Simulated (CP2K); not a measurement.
**CH4AlBrCl− (SMILES Cl[CH2][AlH2-][Br]) at PM3**

Aim: the energy difference between two shapes of CH4AlBrCl− at PM3, from 2 runs. 

The calculation is run with CP2K 2026.2.

3 further runs of the same task are left out: 3 set aside as unsound or not needed.

## (1) The structure to begin with

The species is CH4AlBrCl− (8 atoms), meant as a singlet with charge -1. As SMILES, `Cl[CH2][AlH2-][Br]`. Geometry: a GFN2-xTB relaxation, a rough one for these elements and not checked as a minimum. This is one conformer, not always the lowest.

Bond lengths: Cl1–C2 1.809 Å, C2–Al3 2.056 Å, Al3–Br4 2.313 Å, C2–H5 1.097 Å, C2–H6 1.097 Å, Al3–H7 1.585 Å, Al3–H8 1.586 Å. Some angles: Cl1–C2–Al3 83.5°, C2–Al3–Br4 109.2°, Cl1–C2–H5 104.9°, Cl1–C2–H6 104.8°, Al3–C2–H5 124.4°, Al3–C2–H6 124.6°, C2–Al3–H7 109.6°, C2–Al3–H8 109.7°, Br4–Al3–H7 106.3°, Br4–Al3–H8 106.1°.

## (2) A single-point energy at PM3

Contents of run.inp:

```
&GLOBAL
   PROJECT_NAME run
   RUN_TYPE ENERGY
   PRINT_LEVEL MEDIUM
&END
&FORCE_EVAL
   METHOD QS
   &DFT
      CHARGE -1
      &QS
         METHOD PM3
         EPS_DEFAULT 1.0E-10
         &SE
            &COULOMB
               CUTOFF [angstrom] 50
               RC_RANGE [angstrom] 0
            &END
            &EXCHANGE
               CUTOFF [angstrom] 50
               RC_RANGE [angstrom] 0
            &END
         &END
      &END
      &POISSON
         PERIODIC NONE
         POISSON_SOLVER ANALYTIC
      &END
      &SCF
         SCF_GUESS ATOMIC
         EPS_SCF 1.0E-06
         MAX_SCF 50
         &OT
            MINIMIZER DIIS
            PRECONDITIONER FULL_SINGLE_INVERSE
         &END
         &OUTER_SCF
            EPS_SCF 1.0E-06
            MAX_SCF 8
         &END
      &END
      &PRINT
         &MOMENTS
            PERIODIC F
            REFERENCE COM
            MAX_MOMENT 1
         &END
         &MO_CUBES
            NLUMO 5
            NHOMO -1
            WRITE_CUBE F
         &END
         &HIRSHFELD OFF
         &END
      &END
   &END
   &SUBSYS
      &CELL
         ABC 12.5 13.6 14.4
         PERIODIC NONE
      &END
      &COORD
         Cl     6.612760     7.091860     9.388000
         C      5.965020     7.826640     7.867340
         Al     6.003150     5.886030     7.188520
         Br     5.222400     5.824770     5.012000
         H      5.055820     8.357360     8.175690
         H      6.696770     8.597050     7.594470
         H      7.501320     5.369640     7.137590
         H      4.998680     5.002950     8.040400
      &END
   &END
&END
```

Started as:

```bash
$ OMP_NUM_THREADS=1 cp2k.psmp run.inp > run.out
```

Output:

```text
CP2K| version string:                                       CP2K version 2026.2
[...]
 GLOBAL| Method name                                                        CP2K
[...]
 GLOBAL| Run type                                                         ENERGY
[...]
                             - Atoms:                                          8
[...]
                             - Spherical basis functions:                     20
[...]
 Number of electrons:                                                         26
[...]
     1 OT DIIS     0.80E-01    0.0     0.39967001       -29.5992380481 -2.96E+01
[...]
    13 OT DIIS     0.80E-01    0.0     0.00000085       -33.2178467707 -1.12E-10
  *** SCF run converged in    13 steps ***
  Core-core repulsion energy [eV]:                           1180.10621841985699
  Core Hamiltonian energy [eV]:                             -1451.99669673084964
  Two-electron integral energy [eV]:                        -1264.02620210935333
  Electronic energy [eV]:                                   -2084.00979778552619
  Total energy [eV]:                                         -903.90357936566932
  Atomic reference energy [eV]:                               900.43441941729952
  Heat of formation [kcal/mol]:                               -80.00073526433245
[...]
 SE_DIPOLE| Moment [Debye]          0.05983004      -1.83918358      -0.58418031
 SE_DIPOLE| Derivative [a.u.]       0.00000000       0.00000000       0.00000000
 *** WARNING in qs_scf_post_se.F:140 :: Printing of MO cube files not ***
 *** implemented for Semi-Empirical method.                           ***
 ENERGY| Total FORCE_EVAL ( QS ) energy [hartree]            -33.217846770695687
[...]
```

It took 1.1 s on 1 thread of Intel Xeon 6975P-C (Granite Rapids), shared host; peak memory 0.19 GiB.

## (3) The distorted shape, same level

Contents of mol.inp:

```
&GLOBAL
  PROJECT_NAME mol
  RUN_TYPE ENERGY
  PRINT_LEVEL MEDIUM
&END GLOBAL
&FORCE_EVAL
  METHOD Quickstep
  &DFT
    CHARGE -1
    &QS
      METHOD PM3
      EPS_DEFAULT 1.0E-10
      &SE
        &COULOMB
          CUTOFF [angstrom] 50
          RC_RANGE [angstrom] 0
        &END COULOMB
        &EXCHANGE
          CUTOFF [angstrom] 50
          RC_RANGE [angstrom] 0
        &END EXCHANGE
      &END SE
    &END QS
    &POISSON
      PERIODIC NONE
      POISSON_SOLVER ANALYTIC
    &END POISSON
    &SCF
      SCF_GUESS ATOMIC
      EPS_SCF 1.0E-06
      MAX_SCF 50
      &OT
        MINIMIZER DIIS
        PRECONDITIONER FULL_SINGLE_INVERSE
      &END OT
      &OUTER_SCF
        EPS_SCF 1.0E-06
        MAX_SCF 8
      &END OUTER_SCF
    &END SCF
    &PRINT
      &MOMENTS
        PERIODIC F
        REFERENCE COM
        MAX_MOMENT 1
      &END MOMENTS
      &MO_CUBES
        NLUMO 5
        NHOMO -1
        WRITE_CUBE F
      &END MO_CUBES
      &HIRSHFELD OFF
      &END HIRSHFELD
    &END PRINT
  &END DFT
  &SUBSYS
    &CELL
      ABC 12.6 13.4 14.4
      PERIODIC NONE
    &END CELL
    &COORD
      Cl     6.668664     7.028326     9.404395
      C      5.958032     7.751222     7.910409
      Al     6.083788     5.829292     7.168591
      Br     5.256534     5.836577     4.995605
      H      5.184918     8.256057     8.252676
      H      6.640188     8.397094     7.675827
      H      7.606284     5.154563     7.207510
      H      4.993716     5.002906     8.028659
    &END COORD
  &END SUBSYS
&END FORCE_EVAL
```

Started as:

```bash
$ OMP_NUM_THREADS=1 cp2k.psmp -i mol.inp -o mol.out
```

Output:

```text
CP2K| version string:                                       CP2K version 2026.2
[...]
 GLOBAL| Method name                                                        CP2K
[...]
 GLOBAL| Run type                                                         ENERGY
[...]
                             - Atoms:                                          8
[...]
                             - Spherical basis functions:                     20
[...]
 Number of electrons:                                                         26
[...]
     1 OT DIIS     0.80E-01    0.0     0.40057366       -29.5956813719 -2.96E+01
[...]
    13 OT DIIS     0.80E-01    0.0     0.00000085       -33.1909094728 -1.19E-10
  *** SCF run converged in    13 steps ***
  Core-core repulsion energy [eV]:                           1188.02034099047614
  Core Hamiltonian energy [eV]:                             -1453.43770596052354
  Two-electron integral energy [eV]:                        -1275.50642648344274
  Electronic energy [eV]:                                   -2091.19091920224491
  Total energy [eV]:                                         -903.17057821176877
  Atomic reference energy [eV]:                               900.43441941729952
  Heat of formation [kcal/mol]:                               -63.09732575471914
[...]
 SE_DIPOLE| Moment [Debye]          0.13558123      -1.81427534      -0.50704110
 SE_DIPOLE| Derivative [a.u.]       0.00000000       0.00000000       0.00000000
 *** WARNING in qs_scf_post_se.F:140 :: Printing of MO cube files not ***
 *** implemented for Semi-Empirical method.                           ***
 ENERGY| Total FORCE_EVAL ( QS ) energy [hartree]            -33.190909472770507
[...]
```

Wall time 1.1 s (1 thread of Intel Xeon 6975P-C (Granite Rapids), shared host); peak memory 0.18 GiB.

## (4) Summary of results

At PM3:

| quantity | value |
| --- | --- |
| first shape: total energy | -33.21785 Eh |
| first shape: heat of formation | -80.0 kcal/mol |
| distorted shape: total energy | -33.19091 Eh |
| distorted shape: heat of formation | -63.1 kcal/mol |
| energy change with the atoms displaced | 0.733 eV |

In words: With the atoms displaced the energy rises by 0.73 eV (70.7 kJ/mol). The first shape isn't relaxed at this level, so the change isn't measured from a minimum.
